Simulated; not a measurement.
# Ag started in the widest void in zincblende MgS, 65 atoms, charge +1

How high is the barrier for this jump? The start is relaxed, a band joins it to the far end, and PBEsol and HSE06 are the levels used.

All numbers are computed with an electronic-structure code (PAW, plane waves).

## Step 1: The system as built

65 atoms (32 Mg, 32 S, 1 Ag); a = 11.303 Å, b = 11.303 Å, c = 11.303 Å, α = 90.00°, β = 90.00°, γ = 90.00°. All atoms were shaken off their sites by about 0.02 Å along each axis. Defect site 1: (0.375, 0.375, 0.375).

Steps to follow: (2) PBEsol relaxation at the single k point (¼, ¼, ¼), on 1 × NVIDIA GB300 Max-Q with 8 threads of Arm Neoverse-V2; (3) HSE06 single point at the single k point (¼, ¼, ¼), on 1 × NVIDIA GB300 Max-Q with 8 threads of Arm Neoverse-V2; (4) PBEsol band at the single k point (¼, ¼, ¼), on 1 × NVIDIA GB300 Max-Q with 8 threads of Arm Neoverse-V2; (5) HSE06 single point at the single k point (¼, ¼, ¼), on 1 × NVIDIA GB300 Max-Q with 8 threads of Arm Neoverse-V2.

## Step 2: Relaxing the atoms with PBEsol

The input, in.yaml:

```yaml
crystal:
  lattice:
    - [11.303065, 0.000000, 0.000000]
    - [0.000000, 11.303065, 0.000000]
    - [0.000000, 0.000000, 11.303065]
  atoms:
    - { symbol: Mg, position: [0.002385, 0.999621, 0.999083] }
    - { symbol: Mg, position: [0.997442, 0.998580, 0.497018] }
    - { symbol: Mg, position: [0.998324, 0.498989, 0.999994] }
    - { symbol: Mg, position: [0.999088, 0.497920, 0.501661] }
    - { symbol: Mg, position: [0.501619, 0.001201, 0.999684] }
    - { symbol: Mg, position: [0.502294, 0.998104, 0.498343] }
    - { symbol: Mg, position: [0.498027, 0.501547, 0.998189] }
    - { symbol: Mg, position: [0.502261, 0.499983, 0.501463] }
    - { symbol: Mg, position: [0.248560, 0.251977, 0.998737] }
    - { symbol: Mg, position: [0.249996, 0.248492, 0.501024] }
    - { symbol: Mg, position: [0.253671, 0.748595, 0.997028] }
    - { symbol: Mg, position: [0.252044, 0.748338, 0.496102] }
    - { symbol: Mg, position: [0.751926, 0.250980, 0.998941] }
    - { symbol: Mg, position: [0.750174, 0.250045, 0.500447] }
    - { symbol: Mg, position: [0.753712, 0.749305, 0.998783] }
    - { symbol: Mg, position: [0.750390, 0.751761, 0.499640] }
    - { symbol: Mg, position: [0.251053, 0.000048, 0.249752] }
    - { symbol: Mg, position: [0.249289, 0.001702, 0.747435] }
    - { symbol: Mg, position: [0.251421, 0.498634, 0.249068] }
    - { symbol: Mg, position: [0.249276, 0.496776, 0.751149] }
    - { symbol: Mg, position: [0.752184, 0.998731, 0.248552] }
    - { symbol: Mg, position: [0.750808, 0.998119, 0.753284] }
    - { symbol: Mg, position: [0.749971, 0.497896, 0.248611] }
    - { symbol: Mg, position: [0.747658, 0.500058, 0.750746] }
    - { symbol: Mg, position: [0.997890, 0.250048, 0.254769] }
    - { symbol: Mg, position: [0.997129, 0.249047, 0.751643] }
    - { symbol: Mg, position: [0.001778, 0.750493, 0.248856] }
    - { symbol: Mg, position: [0.001754, 0.750077, 0.750364] }
    - { symbol: Mg, position: [0.501694, 0.250725, 0.250796] }
    - { symbol: Mg, position: [0.500634, 0.250073, 0.748973] }
    - { symbol: Mg, position: [0.497911, 0.750566, 0.251553] }
    - { symbol: Mg, position: [0.502918, 0.748161, 0.751982] }
    - { symbol: S, position: [0.127021, 0.124214, 0.124830] }
    - { symbol: S, position: [0.126335, 0.125044, 0.624818] }
    - { symbol: S, position: [0.125288, 0.624068, 0.127283] }
    - { symbol: S, position: [0.125480, 0.623525, 0.622083] }
    - { symbol: S, position: [0.626778, 0.124991, 0.125701] }
    - { symbol: S, position: [0.626467, 0.125672, 0.622792] }
    - { symbol: S, position: [0.627394, 0.626038, 0.126266] }
    - { symbol: S, position: [0.624761, 0.626188, 0.625358] }
    - { symbol: S, position: [0.373217, 0.375448, 0.125574] }
    - { symbol: S, position: [0.375394, 0.373312, 0.626782] }
    - { symbol: S, position: [0.372705, 0.872279, 0.125106] }
    - { symbol: S, position: [0.375729, 0.876115, 0.625864] }
    - { symbol: S, position: [0.875902, 0.376891, 0.124794] }
    - { symbol: S, position: [0.872843, 0.376719, 0.623910] }
    - { symbol: S, position: [0.876475, 0.874795, 0.125513] }
    - { symbol: S, position: [0.874818, 0.877806, 0.623529] }
    - { symbol: S, position: [0.377930, 0.126995, 0.375418] }
    - { symbol: S, position: [0.376476, 0.126191, 0.872957] }
    - { symbol: S, position: [0.373961, 0.625081, 0.374602] }
    - { symbol: S, position: [0.374380, 0.625894, 0.873347] }
    - { symbol: S, position: [0.874299, 0.125004, 0.375734] }
    - { symbol: S, position: [0.874908, 0.125831, 0.877403] }
    - { symbol: S, position: [0.875219, 0.626569, 0.378365] }
    - { symbol: S, position: [0.879103, 0.627445, 0.870256] }
    - { symbol: S, position: [0.126075, 0.373729, 0.375102] }
    - { symbol: S, position: [0.123721, 0.374209, 0.872586] }
    - { symbol: S, position: [0.122592, 0.876774, 0.374972] }
    - { symbol: S, position: [0.126499, 0.878672, 0.875283] }
    - { symbol: S, position: [0.627814, 0.375460, 0.374677] }
    - { symbol: S, position: [0.625711, 0.375017, 0.872911] }
    - { symbol: S, position: [0.622475, 0.877869, 0.374169] }
    - { symbol: S, position: [0.624523, 0.873163, 0.872967] }
    - { symbol: Ag, position: [0.375821, 0.375324, 0.374228] }
  symmetry: { detect: false }
kpoints:
  mp_grid: { grid: [1, 1, 1], shift: [0.25, 0.25, 0.25] }
hamiltonian:
  xc: pbesol
total_charge: 1
scf:
  occupations: { method: fermi_dirac, width: 0.01 }
relax:
  f_tol: 0.03
  max_steps: 80
  escape_saddle: false
  adjacent_minimum: "off"
output:
  forces: true
  eigenvalues: true
  populations: true
  charged_corrections: { epsilon: 8 }
```

On the command line:

```sh
$ dft run in.yaml --threads 8 --pin off --max-ram 118750MiB --runs-dir r --events-out ev --progress --plain --backend cuda --devices 0,
```

The log of this run was not kept. Its report gave:

```
                           item             value
                    plane waves             28257
                       k points                 1
                          bands               330
                      electrons               530
SCF iterations of the last step                 5
               free energy (eV)       -97118.2159
        E at zero smearing (eV)       -97118.2159
              Fermi energy (eV)             5.257
           largest force (eV/Å)  0.013 on atom 35
             monopole term (eV)             0.226
```

Wall time 5.9 s (1 × NVIDIA GB300 Max-Q with 8 threads of Arm Neoverse-V2, shared host); peak host memory 2 GiB.

Step by step:

```
accepted step  energy change (eV)  largest force component (eV/Å)  SCF cycles
            1               0.000                           1.477           6
            2              -1.086                           0.497           5
            3              -1.214                           0.036           6
            4              -1.216                           0.009           5
```

Largest shifts, less the median shift:

```
atom  shift (Å)      dx      dy      dz
Mg19      0.254  -0.152   0.154  -0.134
Mg29      0.240   0.118  -0.143  -0.152
 Mg8      0.220   0.117   0.144   0.118
Mg10      0.213  -0.134  -0.116   0.117
 S35      0.176  -0.087   0.097  -0.118
 S34      0.150  -0.098  -0.083   0.078
 S40      0.145   0.094   0.078   0.078
 S37      0.144   0.064  -0.082  -0.099
```

Distances from the placed atom Ag65:

```
atom  before (Å)  after (Å)  own shift (Å)
Mg29       2.440      2.685          0.240
Mg19       2.433      2.686          0.250
 Mg8       2.469      2.686          0.222
Mg10       2.476      2.686          0.214
 S61       2.848      2.773          0.076
 S51       2.823      2.773          0.052
 S42       2.855      2.776          0.075
 S41       2.811      2.778          0.046
```

At the single k point (¼, ¼, ¼) the filled levels end at 3.581 eV and the empty ones begin at 6.927 eV, a spacing of 3.35 eV.

## Step 3: HSE06 on the final geometry

The input, in.yaml:

```yaml
crystal:
  lattice:
    - [11.303065, 0.000000, 0.000000]
    - [0.000000, 11.303065, 0.000000]
    - [0.000000, 0.000000, 11.303065]
  atoms:
    - { symbol: Mg, position: [0.000417, 0.999943, 0.999678] }
    - { symbol: Mg, position: [0.997729, 0.997406, 0.498473] }
    - { symbol: Mg, position: [0.997716, 0.498710, 0.997118] }
    - { symbol: Mg, position: [0.000967, 0.500591, 0.500244] }
    - { symbol: Mg, position: [0.499132, 0.997438, 0.997142] }
    - { symbol: Mg, position: [0.501007, 0.000564, 0.500318] }
    - { symbol: Mg, position: [0.500953, 0.500556, 0.000280] }
    - { symbol: Mg, position: [0.512902, 0.512576, 0.512215] }
    - { symbol: Mg, position: [0.249754, 0.249424, 0.000158] }
    - { symbol: Mg, position: [0.238370, 0.238039, 0.511721] }
    - { symbol: Mg, position: [0.251498, 0.752509, 0.997109] }
    - { symbol: Mg, position: [0.249953, 0.749540, 0.500231] }
    - { symbol: Mg, position: [0.752906, 0.251040, 0.997109] }
    - { symbol: Mg, position: [0.749969, 0.249517, 0.500273] }
    - { symbol: Mg, position: [0.750358, 0.749912, 0.999789] }
    - { symbol: Mg, position: [0.753114, 0.752767, 0.498602] }
    - { symbol: Mg, position: [0.249729, 0.000434, 0.249065] }
    - { symbol: Mg, position: [0.251530, 0.997503, 0.752218] }
    - { symbol: Mg, position: [0.238248, 0.512146, 0.237582] }
    - { symbol: Mg, position: [0.249923, 0.500528, 0.749312] }
    - { symbol: Mg, position: [0.752899, 0.997430, 0.250748] }
    - { symbol: Mg, position: [0.750333, 0.000061, 0.749756] }
    - { symbol: Mg, position: [0.749888, 0.500550, 0.249229] }
    - { symbol: Mg, position: [0.753132, 0.498884, 0.752431] }
    - { symbol: Mg, position: [0.000773, 0.249382, 0.249052] }
    - { symbol: Mg, position: [0.997811, 0.251086, 0.752225] }
    - { symbol: Mg, position: [0.997761, 0.752557, 0.250823] }
    - { symbol: Mg, position: [0.000533, 0.749925, 0.749635] }
    - { symbol: Mg, position: [0.512433, 0.237920, 0.237678] }
    - { symbol: Mg, position: [0.501009, 0.249574, 0.749267] }
    - { symbol: Mg, position: [0.500980, 0.749595, 0.249152] }
    - { symbol: Mg, position: [0.499285, 0.752730, 0.752490] }
    - { symbol: S, position: [0.125510, 0.125135, 0.124833] }
    - { symbol: S, position: [0.117962, 0.117575, 0.632030] }
    - { symbol: S, position: [0.117827, 0.632478, 0.117184] }
    - { symbol: S, position: [0.125736, 0.624906, 0.624579] }
    - { symbol: S, position: [0.632738, 0.117559, 0.117280] }
    - { symbol: S, position: [0.625361, 0.125252, 0.624671] }
    - { symbol: S, position: [0.625316, 0.624929, 0.124983] }
    - { symbol: S, position: [0.633302, 0.632953, 0.632623] }
    - { symbol: S, position: [0.375266, 0.375047, 0.129068] }
    - { symbol: S, position: [0.375604, 0.375208, 0.620441] }
    - { symbol: S, position: [0.375366, 0.874990, 0.125749] }
    - { symbol: S, position: [0.375497, 0.875111, 0.623769] }
    - { symbol: S, position: [0.875337, 0.375026, 0.125782] }
    - { symbol: S, position: [0.875533, 0.375111, 0.623728] }
    - { symbol: S, position: [0.875442, 0.875037, 0.124160] }
    - { symbol: S, position: [0.875532, 0.875138, 0.625478] }
    - { symbol: S, position: [0.375324, 0.129291, 0.374759] }
    - { symbol: S, position: [0.375432, 0.126108, 0.874679] }
    - { symbol: S, position: [0.375586, 0.620773, 0.374826] }
    - { symbol: S, position: [0.375473, 0.624065, 0.874815] }
    - { symbol: S, position: [0.875370, 0.126016, 0.374733] }
    - { symbol: S, position: [0.875489, 0.124438, 0.874740] }
    - { symbol: S, position: [0.875475, 0.624091, 0.374837] }
    - { symbol: S, position: [0.875585, 0.625760, 0.874804] }
    - { symbol: S, position: [0.129686, 0.374976, 0.374617] }
    - { symbol: S, position: [0.126389, 0.375030, 0.874680] }
    - { symbol: S, position: [0.126407, 0.874998, 0.374780] }
    - { symbol: S, position: [0.124914, 0.875062, 0.874685] }
    - { symbol: S, position: [0.621105, 0.375194, 0.375002] }
    - { symbol: S, position: [0.624489, 0.375136, 0.874811] }
    - { symbol: S, position: [0.624464, 0.875113, 0.374816] }
    - { symbol: S, position: [0.626082, 0.875156, 0.874904] }
    - { symbol: Ag, position: [0.375784, 0.375431, 0.374884] }
  symmetry: { detect: false }
kpoints:
  mp_grid: { grid: [1, 1, 1], shift: [0.25, 0.25, 0.25] }
hamiltonian:
  xc: hse06
total_charge: 1
scf:
  occupations: { method: fermi_dirac, width: 0.01 }
output:
  forces: true
  eigenvalues: true
  populations: true
  charged_corrections: { epsilon: 8 }
  eigenstates: { kpoints: [[0.25, 0.25, 0.25]], e_range: [-6.0, 6.0], localisation: true }
```

On the command line:

```sh
$ dft run in.yaml --threads 8 --pin off --max-ram 118750MiB --runs-dir r --events-out ev --progress --plain --backend cuda --devices 0,
```

From the report of the run (the log itself wasn't saved):

```
                   item             value
            plane waves             28257
               k points                 1
                  bands               330
              electrons               530
         SCF iterations                17
   outer exchange loops                 2
       free energy (eV)       -98148.4623
E at zero smearing (eV)       -98148.4623
      Fermi energy (eV)             5.194
   largest force (eV/Å)  0.097 on atom 61
     monopole term (eV)             0.226
```

Run time: 30 s. Hardware: 1 × NVIDIA GB300 Max-Q with 8 threads of Arm Neoverse-V2, shared host; peak host memory 4.2 GiB.

Top filled level 2.885 eV, lowest empty level 7.496 eV: 4.61 eV apart at the single k point (¼, ¼, ¼).

The states next to the gap (eigenstates.tsv), from the top filled level:

```
level (eV)  spin  filling  atoms sharing it  main element  its share  largest atom
     -0.40  both     2.00              28.8             S       0.84             –
     -0.37  both     2.00              35.0             S       0.85             –
     -0.26  both     2.00              36.5             S       0.86             –
     -0.26  both     2.00              36.5             S       0.86             –
      0.00  both     2.00              10.3             S       0.71   Ag65 (0.17)
      0.00  both     2.00              10.3             S       0.71    S49 (0.17)
      4.61  both     0.00              17.6            Mg       0.40   Ag65 (0.20)
      5.00  both     0.00              55.2            Mg       0.56             –
```

Forces by HSE06 reach 0.10 eV/Å at most on these atoms (on S61).

## Step 4: Elastic band between the two sites

Changes to in.yaml since step 3:

```diff
@@ -75,3 +75,3 @@
 hamiltonian:
-  xc: hse06
+  xc: pbesol
 total_charge: 1
@@ -79,7 +79,72 @@
   occupations: { method: fermi_dirac, width: 0.01 }
-output:
-  forces: true
-  eigenvalues: true
-  populations: true
-  charged_corrections: { epsilon: 8 }
-  eigenstates: { kpoints: [[0.25, 0.25, 0.25]], e_range: [-6.0, 6.0], localisation: true }
+neb:
+  images: 5
+  f_tol: 0.06
+  max_iterations: 90
+  relax_end_points: true
+  final_atoms:
+    - { symbol: Mg, position: [0.000417, 0.999943, 0.999678] }
+    - { symbol: Mg, position: [0.997729, 0.997406, 0.498473] }
+    - { symbol: Mg, position: [0.997716, 0.498710, 0.997118] }
+    - { symbol: Mg, position: [0.000967, 0.500591, 0.500244] }
+    - { symbol: Mg, position: [0.499132, 0.997438, 0.997142] }
+    - { symbol: Mg, position: [0.501007, 0.000564, 0.500318] }
+    - { symbol: Mg, position: [0.500953, 0.500556, 0.000280] }
+    - { symbol: Mg, position: [0.512902, 0.512576, 0.512215] }
+    - { symbol: Mg, position: [0.249754, 0.249424, 0.000158] }
+    - { symbol: Mg, position: [0.238370, 0.238039, 0.511721] }
+    - { symbol: Mg, position: [0.251498, 0.752509, 0.997109] }
+    - { symbol: Mg, position: [0.249953, 0.749540, 0.500231] }
+    - { symbol: Mg, position: [0.752906, 0.251040, 0.997109] }
+    - { symbol: Mg, position: [0.749969, 0.249517, 0.500273] }
+    - { symbol: Mg, position: [0.750358, 0.749912, 0.999789] }
+    - { symbol: Mg, position: [0.753114, 0.752767, 0.498602] }
+    - { symbol: Mg, position: [0.249729, 0.000434, 0.249065] }
+    - { symbol: Mg, position: [0.251530, 0.997503, 0.752218] }
+    - { symbol: Mg, position: [0.238248, 0.512146, 0.237582] }
+    - { symbol: Mg, position: [0.249923, 0.500528, 0.749312] }
+    - { symbol: Mg, position: [0.752899, 0.997430, 0.250748] }
+    - { symbol: Mg, position: [0.750333, 0.000061, 0.749756] }
+    - { symbol: Mg, position: [0.749888, 0.500550, 0.249229] }
+    - { symbol: Mg, position: [0.753132, 0.498884, 0.752431] }
+    - { symbol: Mg, position: [0.000773, 0.249382, 0.249052] }
+    - { symbol: Mg, position: [0.997811, 0.251086, 0.752225] }
+    - { symbol: Mg, position: [0.997761, 0.752557, 0.250823] }
+    - { symbol: Mg, position: [0.000533, 0.749925, 0.749635] }
+    - { symbol: Mg, position: [0.512433, 0.237920, 0.237678] }
+    - { symbol: Mg, position: [0.501009, 0.249574, 0.749267] }
+    - { symbol: Mg, position: [0.500980, 0.749595, 0.249152] }
+    - { symbol: Mg, position: [0.499285, 0.752730, 0.752490] }
+    - { symbol: S, position: [0.125510, 0.125135, 0.124833] }
+    - { symbol: S, position: [0.117962, 0.117575, 0.632030] }
+    - { symbol: S, position: [0.117827, 0.632478, 0.117184] }
+    - { symbol: S, position: [0.125736, 0.624906, 0.624579] }
+    - { symbol: S, position: [0.632738, 0.117559, 0.117280] }
+    - { symbol: S, position: [0.625361, 0.125252, 0.624671] }
+    - { symbol: S, position: [0.625316, 0.624929, 0.124983] }
+    - { symbol: S, position: [0.633302, 0.632953, 0.632623] }
+    - { symbol: S, position: [0.375266, 0.375047, 0.129068] }
+    - { symbol: S, position: [0.375604, 0.375208, 0.620441] }
+    - { symbol: S, position: [0.375366, 0.874990, 0.125749] }
+    - { symbol: S, position: [0.375497, 0.875111, 0.623769] }
+    - { symbol: S, position: [0.875337, 0.375026, 0.125782] }
+    - { symbol: S, position: [0.875533, 0.375111, 0.623728] }
+    - { symbol: S, position: [0.875442, 0.875037, 0.124160] }
+    - { symbol: S, position: [0.875532, 0.875138, 0.625478] }
+    - { symbol: S, position: [0.375324, 0.129291, 0.374759] }
+    - { symbol: S, position: [0.375432, 0.126108, 0.874679] }
+    - { symbol: S, position: [0.375586, 0.620773, 0.374826] }
+    - { symbol: S, position: [0.375473, 0.624065, 0.874815] }
+    - { symbol: S, position: [0.875370, 0.126016, 0.374733] }
+    - { symbol: S, position: [0.875489, 0.124438, 0.874740] }
+    - { symbol: S, position: [0.875475, 0.624091, 0.374837] }
+    - { symbol: S, position: [0.875585, 0.625760, 0.874804] }
+    - { symbol: S, position: [0.129686, 0.374976, 0.374617] }
+    - { symbol: S, position: [0.126389, 0.375030, 0.874680] }
+    - { symbol: S, position: [0.126407, 0.874998, 0.374780] }
+    - { symbol: S, position: [0.124914, 0.875062, 0.874685] }
+    - { symbol: S, position: [0.621105, 0.375194, 0.375002] }
+    - { symbol: S, position: [0.624489, 0.375136, 0.874811] }
+    - { symbol: S, position: [0.624464, 0.875113, 0.374816] }
+    - { symbol: S, position: [0.626082, 0.875156, 0.874904] }
+    - { symbol: Ag, position: [0.500784, 0.500431, 0.249884] }
```

On the command line:

```sh
$ dft run in.yaml --threads 8 --pin off --max-ram 118750MiB --runs-dir r --events-out ev --progress --plain --backend cuda --devices 0,
```

Only the run's report was kept, not its log:

```
                           item             value
                    plane waves             28257
                       k points                 1
                          bands               330
                      electrons               530
SCF iterations of the last step                 6
               free energy (eV)       -97118.0665
        E at zero smearing (eV)       -97118.0665
              Fermi energy (eV)             5.106
           largest force (eV/Å)  0.016 on atom 51
```

It took 30 s on 1 × NVIDIA GB300 Max-Q with 8 threads of Arm Neoverse-V2, shared host; peak host memory 2.9 GiB.

Images of the final band:

```
image  path (Å)  energy (eV)  Ag65: x      y  z (Å)
    0      0.00        0.000    4.247  4.244  4.237
    1      0.54        0.071    4.478  4.474  4.005
    2      1.07        0.149    4.760  4.755  3.720
    3      1.52        0.075    5.007  5.003  3.470
    4      1.96       -0.124    5.252  5.248  3.222
    5      2.41       -0.353    5.487  5.482  2.984
    6      2.85       -0.434    5.652  5.648  2.818
```

At the highest image the nearest atoms to Ag65 are S61 at 2.47 Å, S51 at 2.47 Å, S41 at 2.47 Å, Mg29 at 2.62 Å, Mg19 at 2.62 Å.

The barrier read from these images is 0.15 eV, at the single k point (¼, ¼, ¼) in a cell of 65 atoms.

[end of part 1 of 2]
